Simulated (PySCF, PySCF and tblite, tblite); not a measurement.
# C₃H₁₁AsBN: a scan of pyramidal angle, part 2 of 4

PySCF and tblite. Atoms count from 0. The steps go on from the part before.

## 8. Shieldings, coordinate held at -41.8: PBE0/pcSseg-1

The job: settings as JSON, then the geometry in Å.

```
{"job": {"kind": "nmr", "xc": "PBE0", "basis": "pcSseg-1", "every": 1, "pop": false}, "charge": 0, "multiplicity": 1}
C      2.407918    -0.951243     0.107595
C      1.103378    -0.316364     0.573984
C      0.141058    -0.041588    -0.587402
B     -1.259556     0.549080    -0.113252
N     -1.688347     1.760603    -0.634180
As    -2.544641    -0.566891     0.930100
H      3.068995    -1.137218     0.951635
H      2.213871    -1.899507    -0.389887
H      2.923419    -0.296337    -0.592774
H      0.616398    -0.984005     1.292840
H      1.323632     0.621740     1.090778
H      0.641037     0.617331    -1.303940
H     -0.032444    -0.991644    -1.107780
H     -2.571650     2.188713    -0.401151
H     -1.163240     2.303180    -1.302058
H     -3.394728     0.382496     1.725251
H     -1.811334    -1.215272     2.061979
```

Output:

```text
coarse grid: 60368 points
cycle   1  E = -2435.6134213118  dE = -3.992e-01  |g| = 8.061e-01  |ddm| = 3.583e+00
cycle   2  E = -2435.6000924404  dE =  1.333e-02  |g| = 7.001e-01  |ddm| = 9.364e-01
cycle   3  E = -2435.6806274605  dE = -8.054e-02  |g| = 1.334e-01  |ddm| = 6.175e-01
cycle   4  E = -2435.6848038008  dE = -4.176e-03  |g| = 3.520e-02  |ddm| = 1.479e-01
cycle   5  E = -2435.6850542834  dE = -2.505e-04  |g| = 1.023e-02  |ddm| = 2.977e-02
cycle   6  E = -2435.6850796002  dE = -2.532e-05  |g| = 1.660e-03  |ddm| = 1.017e-02
cycle   7  E = -2435.6850802030  dE = -6.028e-07  |g| = 7.027e-04  |ddm| = 2.016e-03
final grid: 127992 points
cycle   8  E = -2435.6851367501  dE = -2.883e-08  |g| = 8.409e-04  |ddm| = 2.551e-03
cycle   9  E = -2435.6851366354  dE =  1.146e-07  |g| = 1.088e-03  |ddm| = 1.518e-03
cycle  10  E = -2435.6851369236  dE = -2.882e-07  |g| = 8.911e-05  |ddm| = 8.532e-04
cycle  11  E = -2435.6851369254  dE = -1.802e-09  |g| = 9.767e-06  |ddm| = 6.770e-05
cycle  12  E = -2435.6851369254  dE = -1.864e-11  |g| = 4.055e-06  |ddm| = 1.364e-05
converged SCF energy = -2435.6851369254

GIAO shielding tensors (ppm)
atom      isotropic    diamagn.    paramagn.     s11        s22        s33       span
  0 C      166.046     245.856     -79.811    152.654    158.074    187.409     34.755
  1 C      160.726     248.680     -87.953    151.659    161.783    168.737     17.078
  2 C      155.337     252.634     -97.298    137.398    156.045    172.568     35.171
  3 B       51.078     191.965    -140.888     12.011     30.318    110.905     98.894
  4 N      153.789     314.290    -160.501     67.546    193.613    200.208    132.661
  5 As    1823.275    2876.889   -1053.615   1671.698   1876.244   1921.882    250.184
  6 H       30.361      28.187       2.174     25.670     27.587     37.825     12.155
  7 H       30.772      29.692       1.081     26.791     29.176     36.351      9.560
  8 H       30.746      29.554       1.191     26.570     28.894     36.773     10.202
  9 H       30.187      33.280      -3.093     23.562     31.352     35.648     12.086
 10 H       30.458      32.539      -2.081     25.557     30.568     35.248      9.691
 11 H       30.998      34.372      -3.374     26.886     31.032     35.077      8.191
 12 H       30.519      33.121      -2.602     27.223     30.240     34.095      6.872
 13 H       27.688      29.408      -1.721     21.312     26.577     35.174     13.863
 14 H       27.376      31.106      -3.730     22.156     24.568     35.405     13.249
 15 H       29.084      29.538      -0.454     21.762     24.224     41.267     19.505
 16 H       28.710      30.018      -1.308     20.567     25.686     39.878     19.311
```

Run time: 50 s. Hardware: 1 thread of Intel Xeon Platinum 8259CL at 2.50GHz, shared host; peak memory 0.98 GiB.

Key values: HOMO -6.37 eV, LUMO 0.27 eV; dipole 2.33 D.

## 9. Shieldings, coordinate held at 41.9: PBE0/pcSseg-1

The job: settings as JSON, then the geometry in Å.

```
{"job": {"kind": "nmr", "xc": "PBE0", "basis": "pcSseg-1", "every": 1, "pop": false}, "charge": 0, "multiplicity": 1}
C      2.419974    -0.958204     0.109165
C      1.121479    -0.318253     0.584822
C      0.152429    -0.026639    -0.566079
B     -1.223061     0.594211    -0.056192
N     -1.729865     1.718885    -0.689601
As    -2.059650    -0.017071     1.650705
H      3.086156    -1.147055     0.948573
H      2.219326    -1.905630    -0.387737
H      2.932529    -0.305367    -0.595399
H      0.633886    -0.987492     1.304559
H      1.347133     0.615314     1.108685
H      0.654616     0.624864    -1.288681
H     -0.041458    -0.968798    -1.091481
H     -2.588602     2.172779    -0.417005
H     -1.274946     2.185231    -1.458723
H     -3.532083     0.267628     1.540794
H     -2.105446    -1.513837     1.630134
```

Output:

```text
coarse grid: 60368 points
cycle   1  E = -2435.6135327567  dE = -3.939e-01  |g| = 8.068e-01  |ddm| = 3.577e+00
cycle   2  E = -2435.6000746708  dE =  1.346e-02  |g| = 7.008e-01  |ddm| = 9.367e-01
cycle   3  E = -2435.6808598062  dE = -8.079e-02  |g| = 1.327e-01  |ddm| = 6.141e-01
cycle   4  E = -2435.6849959750  dE = -4.136e-03  |g| = 3.487e-02  |ddm| = 1.437e-01
cycle   5  E = -2435.6852364499  dE = -2.405e-04  |g| = 1.025e-02  |ddm| = 2.899e-02
cycle   6  E = -2435.6852617193  dE = -2.527e-05  |g| = 1.663e-03  |ddm| = 1.009e-02
cycle   7  E = -2435.6852623212  dE = -6.019e-07  |g| = 6.634e-04  |ddm| = 1.867e-03
final grid: 127992 points
cycle   8  E = -2435.6853191136  dE = -3.108e-08  |g| = 7.947e-04  |ddm| = 2.538e-03
cycle   9  E = -2435.6853190077  dE =  1.059e-07  |g| = 1.038e-03  |ddm| = 1.414e-03
cycle  10  E = -2435.6853192676  dE = -2.599e-07  |g| = 8.669e-05  |ddm| = 8.082e-04
cycle  11  E = -2435.6853192693  dE = -1.663e-09  |g| = 9.953e-06  |ddm| = 6.212e-05
cycle  12  E = -2435.6853192693  dE = -2.092e-11  |g| = 3.429e-06  |ddm| = 1.310e-05
converged SCF energy = -2435.6853192693

GIAO shielding tensors (ppm)
atom      isotropic    diamagn.    paramagn.     s11        s22        s33       span
  0 C      166.031     245.501     -79.469    152.523    157.939    187.632     35.109
  1 C      159.796     248.735     -88.939    149.120    160.887    169.382     20.262
  2 C      154.830     252.884     -98.055    139.762    152.184    172.543     32.780
  3 B       50.851     191.794    -140.942     11.935     29.582    111.037     99.102
  4 N      153.477     314.469    -160.992     65.809    194.332    200.289    134.479
  5 As    1809.754    2877.923   -1068.169   1657.422   1857.724   1914.117    256.695
  6 H       30.364      28.016       2.349     25.588     27.695     37.810     12.222
  7 H       30.777      29.578       1.198     26.864     29.029     36.437      9.574
  8 H       30.802      29.438       1.364     26.652     28.884     36.871     10.220
  9 H       30.315      32.959      -2.644     23.326     31.422     36.199     12.873
 10 H       30.335      32.195      -1.861     25.410     30.949     34.646      9.236
 11 H       30.949      34.354      -3.405     26.846     30.929     35.072      8.226
 12 H       30.636      33.197      -2.561     27.892     29.287     34.728      6.836
 13 H       27.654      29.483      -1.829     21.232     26.535     35.196     13.964
 14 H       27.385      31.057      -3.671     22.167     24.593     35.396     13.229
 15 H       29.078      29.638      -0.560     21.608     24.331     41.296     19.688
 16 H       28.791      30.144      -1.353     20.928     25.408     40.036     19.108
```

It took 46 s on 1 thread of Intel Xeon Platinum 8259CL at 2.50GHz, shared host; peak memory 0.89 GiB.

Key values: HOMO -6.34 eV, LUMO 0.27 eV; dipole 2.31 D.

## 10. Shieldings, coordinate held at -53.4: PBE0/pcSseg-1

The job: settings as JSON, then the geometry in Å.

```
{"job": {"kind": "nmr", "xc": "PBE0", "basis": "pcSseg-1", "every": 1, "pop": false}, "charge": 0, "multiplicity": 1}
C      2.413882    -0.916369     0.098383
C      1.065055    -0.370262     0.550274
C      0.112343    -0.124018    -0.626182
B     -1.302091     0.436455    -0.153876
N     -1.660634     1.720330    -0.519275
As    -2.593138    -0.729569     0.903569
H      3.069728    -1.078420     0.951662
H      2.285450    -1.863620    -0.421196
H      2.900639    -0.218264    -0.580456
H      0.603728    -1.080524     1.244539
H      1.219766     0.567896     1.089891
H      0.605564     0.553680    -1.329994
H     -0.022737    -1.076124    -1.152531
H     -2.538298     2.149307    -0.266679
H     -1.075525     2.333639    -1.066041
H     -3.370871     0.442462     1.456547
H     -1.740439    -0.715616     2.141481
```

Output:

```text
coarse grid: 60368 points
cycle   1  E = -2435.6182978305  dE = -4.263e-01  |g| = 8.032e-01  |ddm| = 3.567e+00
cycle   2  E = -2435.6058622875  dE =  1.244e-02  |g| = 6.947e-01  |ddm| = 9.371e-01
cycle   3  E = -2435.6849808188  dE = -7.912e-02  |g| = 1.296e-01  |ddm| = 6.140e-01
cycle   4  E = -2435.6888681938  dE = -3.887e-03  |g| = 3.397e-02  |ddm| = 1.454e-01
cycle   5  E = -2435.6890966172  dE = -2.284e-04  |g| = 9.963e-03  |ddm| = 2.818e-02
cycle   6  E = -2435.6891205797  dE = -2.396e-05  |g| = 1.661e-03  |ddm| = 9.794e-03
cycle   7  E = -2435.6891211744  dE = -5.947e-07  |g| = 6.599e-04  |ddm| = 1.937e-03
final grid: 127992 points
cycle   8  E = -2435.6891372825  dE = -4.417e-08  |g| = 7.885e-04  |ddm| = 2.516e-03
cycle   9  E = -2435.6891371863  dE =  9.622e-08  |g| = 1.017e-03  |ddm| = 1.369e-03
cycle  10  E = -2435.6891374333  dE = -2.470e-07  |g| = 9.095e-05  |ddm| = 7.724e-04
cycle  11  E = -2435.6891374352  dE = -1.890e-09  |g| = 9.642e-06  |ddm| = 6.810e-05
cycle  12  E = -2435.6891374352  dE = -2.365e-11  |g| = 3.653e-06  |ddm| = 1.416e-05
converged SCF energy = -2435.6891374352

GIAO shielding tensors (ppm)
atom      isotropic    diamagn.    paramagn.     s11        s22        s33       span
  0 C      165.904     245.759     -79.855    152.772    157.475    187.466     34.694
  1 C      161.211     248.871     -87.660    153.709    161.467    168.456     14.747
  2 C      154.045     252.408     -98.363    135.176    155.644    171.315     36.139
  3 B       48.845     191.978    -143.133      7.872     28.135    110.527    102.656
  4 N      144.508     315.229    -170.721     57.294    180.084    196.145    138.850
  5 As    1897.103    2877.525    -980.422   1719.471   1940.580   2031.257    311.786
  6 H       30.350      28.175       2.175     25.670     27.566     37.814     12.144
  7 H       30.752      29.538       1.214     26.733     29.113     36.409      9.676
  8 H       30.767      29.624       1.143     26.597     28.955     36.749     10.152
  9 H       30.231      33.055      -2.824     23.818     31.467     35.407     11.588
 10 H       30.589      32.838      -2.249     25.546     30.980     35.242      9.697
 11 H       31.051      34.429      -3.378     27.085     30.966     35.101      8.016
 12 H       30.523      32.994      -2.471     27.306     30.140     34.124      6.818
 13 H       27.348      30.048      -2.700     21.142     26.138     34.765     13.623
 14 H       27.130      31.578      -4.448     21.912     24.339     35.138     13.226
 15 H       30.024      29.959       0.065     23.000     25.157     41.914     18.914
 16 H       29.387      30.213      -0.826     21.523     26.231     40.407     18.884
```

It took 44 s on 1 thread of Intel Xeon Platinum 8259CL at 2.50GHz, shared host; peak memory 0.88 GiB.

In short: HOMO -6.96 eV, LUMO 0.32 eV; dipole 2.53 D.

## 11. Shieldings, coordinate held at -23.7: PBE0/pcSseg-1

The job: settings as JSON, then the geometry in Å.

```
{"job": {"kind": "nmr", "xc": "PBE0", "basis": "pcSseg-1", "every": 1, "pop": false}, "charge": 0, "multiplicity": 1}
C      2.421334    -0.955254     0.096542
C      1.128294    -0.314946     0.585863
C      0.150725    -0.027137    -0.559119
B     -1.212573     0.633833    -0.064792
N     -1.680319     1.796035    -0.679462
As    -2.419968    -0.395883     1.051339
H      3.090264    -1.161518     0.929630
H      2.213000    -1.892832    -0.414843
H      2.934411    -0.293489    -0.598958
H      0.645673    -0.984026     1.307351
H      1.363158     0.618153     1.105372
H      0.657010     0.597915    -1.299863
H     -0.070159    -0.978441    -1.058371
H     -2.533504     2.264049    -0.416996
H     -1.220247     2.238855    -1.457146
H     -3.568152     0.252538     1.740166
H     -1.928165    -1.386750     2.038341
```

Output:

```text
coarse grid: 60368 points
cycle   1  E = -2435.5922139518  dE = -3.336e-01  |g| = 8.144e-01  |ddm| = 3.602e+00
cycle   2  E = -2435.5729713007  dE =  1.924e-02  |g| = 7.253e-01  |ddm| = 9.533e-01
cycle   3  E = -2435.6609020831  dE = -8.793e-02  |g| = 1.445e-01  |ddm| = 6.499e-01
cycle   4  E = -2435.6659893155  dE = -5.087e-03  |g| = 3.802e-02  |ddm| = 1.656e-01
cycle   5  E = -2435.6663063715  dE = -3.171e-04  |g| = 1.073e-02  |ddm| = 3.576e-02
cycle   6  E = -2435.6663343733  dE = -2.800e-05  |g| = 1.741e-03  |ddm| = 1.093e-02
cycle   7  E = -2435.6663350440  dE = -6.707e-07  |g| = 8.181e-04  |ddm| = 2.259e-03
final grid: 127992 points
cycle   8  E = -2435.6663715284  dE =  1.635e-08  |g| = 1.017e-03  |ddm| = 2.686e-03
cycle   9  E = -2435.6663713323  dE =  1.962e-07  |g| = 1.355e-03  |ddm| = 1.918e-03
cycle  10  E = -2435.6663717860  dE = -4.537e-07  |g| = 9.443e-05  |ddm| = 1.095e-03
cycle  11  E = -2435.6663717880  dE = -2.030e-09  |g| = 1.045e-05  |ddm| = 7.461e-05
cycle  12  E = -2435.6663717880  dE = -3.683e-11  |g| = 4.595e-06  |ddm| = 1.584e-05
converged SCF energy = -2435.6663717880

GIAO shielding tensors (ppm)
atom      isotropic    diamagn.    paramagn.     s11        s22        s33       span
  0 C      166.200     245.976     -79.775    152.904    158.104    187.592     34.688
  1 C      159.850     248.738     -88.887    148.800    161.354    169.397     20.597
  2 C      157.208     253.117     -95.909    140.272    156.563    174.789     34.518
  3 B       56.113     193.013    -136.900     24.275     35.032    109.031     84.756
  4 N      168.240     313.673    -145.433     95.259    200.841    208.620    113.361
  5 As    1807.528    2878.428   -1070.899   1616.503   1882.122   1923.960    307.458
  6 H       30.394      28.185       2.209     25.676     27.640     37.866     12.191
  7 H       30.798      29.788       1.010     26.839     29.180     36.375      9.536
  8 H       30.797      29.567       1.230     26.632     28.925     36.835     10.203
  9 H       30.381      33.454      -3.073     23.599     31.832     35.711     12.112
 10 H       30.368      32.405      -2.036     25.495     30.615     34.995      9.499
 11 H       31.033      34.413      -3.380     26.724     31.187     35.187      8.464
 12 H       30.326      33.288      -2.961     26.769     30.122     34.089      7.320
 13 H       28.278      29.144      -0.866     21.543     27.259     36.032     14.489
 14 H       27.943      30.889      -2.946     22.397     25.245     36.186     13.789
 15 H       28.351      29.437      -1.086     20.758     23.182     41.114     20.357
 16 H       28.289      30.162      -1.873     19.871     25.057     39.938     20.067
```

It took 40 s on 1 thread of Intel Xeon Platinum 8259CL at 2.50GHz, shared host; peak memory 0.9 GiB.

Key values: HOMO -5.77 eV, LUMO 0.47 eV; dipole 1.87 D.

## 12. Shieldings, coordinate held at 23.8: PBE0/pcSseg-1

The job: settings as JSON, then the geometry in Å.

```
{"job": {"kind": "nmr", "xc": "PBE0", "basis": "pcSseg-1", "every": 1, "pop": false}, "charge": 0, "multiplicity": 1}
C      2.410414    -0.944005     0.121947
C      1.088740    -0.325105     0.560048
C      0.148687    -0.051947    -0.619521
B     -1.251038     0.555153    -0.153914
N     -1.696563     1.755166    -0.710523
As    -2.133543    -0.106296     1.442673
H      3.057457    -1.116502     0.979478
H      2.239136    -1.896061    -0.376968
H      2.930760    -0.285424    -0.571079
H      0.591109    -1.001535     1.266688
H      1.282802     0.613165     1.087853
H      0.659269     0.610548    -1.325387
H     -0.009797    -0.996663    -1.152161
H     -2.572794     2.191172    -0.469349
H     -1.160741     2.300177    -1.365075
H     -3.547700     0.258860     1.724914
H     -2.029380    -1.520512     1.878987
```

Output:

```text
coarse grid: 60368 points
cycle   1  E = -2435.5919305053  dE = -3.297e-01  |g| = 8.151e-01  |ddm| = 3.601e+00
cycle   2  E = -2435.5721588002  dE =  1.977e-02  |g| = 7.274e-01  |ddm| = 9.575e-01
cycle   3  E = -2435.6607427979  dE = -8.858e-02  |g| = 1.444e-01  |ddm| = 6.502e-01
cycle   4  E = -2435.6658050644  dE = -5.062e-03  |g| = 3.786e-02  |ddm| = 1.634e-01
cycle   5  E = -2435.6661146473  dE = -3.096e-04  |g| = 1.084e-02  |ddm| = 3.543e-02
cycle   6  E = -2435.6661431127  dE = -2.847e-05  |g| = 1.752e-03  |ddm| = 1.093e-02
cycle   7  E = -2435.6661437981  dE = -6.853e-07  |g| = 7.728e-04  |ddm| = 2.124e-03
final grid: 127992 points
cycle   8  E = -2435.6661637637  dE =  1.123e-08  |g| = 9.507e-04  |ddm| = 2.452e-03
cycle   9  E = -2435.6661635943  dE =  1.694e-07  |g| = 1.260e-03  |ddm| = 1.804e-03
cycle  10  E = -2435.6661639924  dE = -3.982e-07  |g| = 8.735e-05  |ddm| = 1.036e-03
cycle  11  E = -2435.6661639941  dE = -1.709e-09  |g| = 1.123e-05  |ddm| = 6.896e-05
cycle  12  E = -2435.6661639942  dE = -2.410e-11  |g| = 4.036e-06  |ddm| = 1.450e-05
converged SCF energy = -2435.6661639942

GIAO shielding tensors (ppm)
atom      isotropic    diamagn.    paramagn.     s11        s22        s33       span
  0 C      166.029     245.788     -79.759    152.577    157.746    187.764     35.187
  1 C      157.847     248.670     -90.822    145.669    158.895    168.977     23.308
  2 C      156.113     253.114     -97.001    140.957    154.228    173.154     32.197
  3 B       55.827     192.801    -136.974     22.501     34.574    110.408     87.907
  4 N      167.743     314.224    -146.481     93.552    199.944    209.733    116.181
  5 As    1802.921    2880.077   -1077.156   1611.865   1873.005   1923.895    312.030
  6 H       30.387      28.202       2.185     25.640     27.689     37.833     12.193
  7 H       30.794      29.663       1.130     26.855     29.079     36.447      9.593
  8 H       30.839      29.551       1.289     26.707     28.943     36.867     10.160
  9 H       30.436      33.381      -2.945     23.153     31.855     36.298     13.145
 10 H       30.208      32.364      -2.156     25.300     30.904     34.420      9.119
 11 H       30.959      34.331      -3.371     26.836     30.825     35.217      8.381
 12 H       30.540      33.112      -2.572     27.523     29.345     34.750      7.227
 13 H       28.306      29.350      -1.044     21.498     27.333     36.086     14.588
 14 H       27.938      31.064      -3.126     22.392     25.344     36.077     13.684
 15 H       28.397      29.787      -1.390     20.679     23.382     41.130     20.451
 16 H       28.332      30.490      -2.158     20.047     24.879     40.071     20.025
```

It took 42 s on 1 thread of Intel Xeon Platinum 8259CL at 2.50GHz, shared host; peak memory 0.89 GiB.

Key values: HOMO -5.75 eV, LUMO 0.46 eV; dipole 1.81 D.

## 13. Shieldings, coordinate held at 53.4: PBE0/pcSseg-1

The job: settings as JSON, then the geometry in Å.

```
{"job": {"kind": "nmr", "xc": "PBE0", "basis": "pcSseg-1", "every": 1, "pop": false}, "charge": 0, "multiplicity": 1}
C      2.431892    -0.971080     0.091049
C      1.162163    -0.315672     0.620025
C      0.154225    -0.003995    -0.490802
B     -1.195793     0.641886     0.054444
N     -1.779602     1.670209    -0.663289
As    -2.023404     0.018882     1.806472
H      3.123660    -1.185872     0.903018
H      2.196570    -1.905686    -0.414280
H      2.932053    -0.315738    -0.619623
H      0.691770    -0.982605     1.352936
H      1.422604     0.611070     1.139784
H      0.639756     0.632586    -1.237690
H     -0.084196    -0.943694    -1.002494
H     -2.638105     2.123729    -0.388946
H     -1.400618     2.047176    -1.518636
H     -3.438626     0.308088     1.366419
H     -2.181935    -1.398716     1.328152
```

Output:

```text
coarse grid: 60368 points
cycle   1  E = -2435.6186495749  dE = -4.221e-01  |g| = 8.049e-01  |ddm| = 3.560e+00
cycle   2  E = -2435.6061042844  dE =  1.255e-02  |g| = 6.968e-01  |ddm| = 9.375e-01
cycle   3  E = -2435.6857448689  dE = -7.964e-02  |g| = 1.288e-01  |ddm| = 6.112e-01
cycle   4  E = -2435.6895823853  dE = -3.838e-03  |g| = 3.354e-02  |ddm| = 1.409e-01
cycle   5  E = -2435.6898008010  dE = -2.184e-04  |g| = 9.919e-03  |ddm| = 2.705e-02
cycle   6  E = -2435.6898245167  dE = -2.372e-05  |g| = 1.610e-03  |ddm| = 9.729e-03
cycle   7  E = -2435.6898250757  dE = -5.590e-07  |g| = 6.331e-04  |ddm| = 1.798e-03
final grid: 127992 points
cycle   8  E = -2435.6898342515  dE = -3.409e-08  |g| = 7.663e-04  |ddm| = 2.224e-03
cycle   9  E = -2435.6898341605  dE =  9.101e-08  |g| = 9.850e-04  |ddm| = 1.344e-03
cycle  10  E = -2435.6898343946  dE = -2.341e-07  |g| = 8.590e-05  |ddm| = 7.648e-04
cycle  11  E = -2435.6898343962  dE = -1.647e-09  |g| = 1.043e-05  |ddm| = 6.156e-05
cycle  12  E = -2435.6898343962  dE = -2.547e-11  |g| = 3.272e-06  |ddm| = 1.315e-05
converged SCF energy = -2435.6898343962

GIAO shielding tensors (ppm)
atom      isotropic    diamagn.    paramagn.     s11        s22        s33       span
  0 C      166.205     245.451     -79.246    152.641    158.414    187.559     34.918
  1 C      160.624     248.599     -87.975    150.282    161.655    169.934     19.652
  2 C      154.368     252.908     -98.540    139.812    150.587    172.705     32.892
  3 B       48.016     191.750    -143.735      7.579     28.098    108.370    100.791
  4 N      146.791     314.762    -167.971     56.101    187.082    197.189    141.089
  5 As    1889.798    2877.734    -987.935   1716.243   1934.742   2018.409    302.166
  6 H       30.365      27.921       2.444     25.566     27.715     37.816     12.250
  7 H       30.793      29.603       1.191     26.887     29.048     36.444      9.557
  8 H       30.786      29.447       1.339     26.624     28.844     36.890     10.266
  9 H       30.219      32.680      -2.461     23.540     31.156     35.960     12.419
 10 H       30.393      32.098      -1.704     25.501     30.866     34.813      9.312
 11 H       30.955      34.461      -3.505     26.724     31.152     34.989      8.265
 12 H       30.755      33.450      -2.695     28.000     29.536     34.729      6.729
 13 H       27.379      29.806      -2.427     21.131     26.191     34.816     13.684
 14 H       27.173      31.238      -4.065     21.990     24.340     35.188     13.199
 15 H       29.878      29.819       0.059     22.641     25.079     41.915     19.274
 16 H       29.552      30.161      -0.609     21.943     25.895     40.819     18.876
```

It took 50 s on 1 thread of Intel Xeon Platinum 8259CL at 2.50GHz, shared host; peak memory 0.9 GiB.

Key values: HOMO -6.91 eV, LUMO 0.31 eV; dipole 2.48 D.

(Part 2 of 4 ends here.)
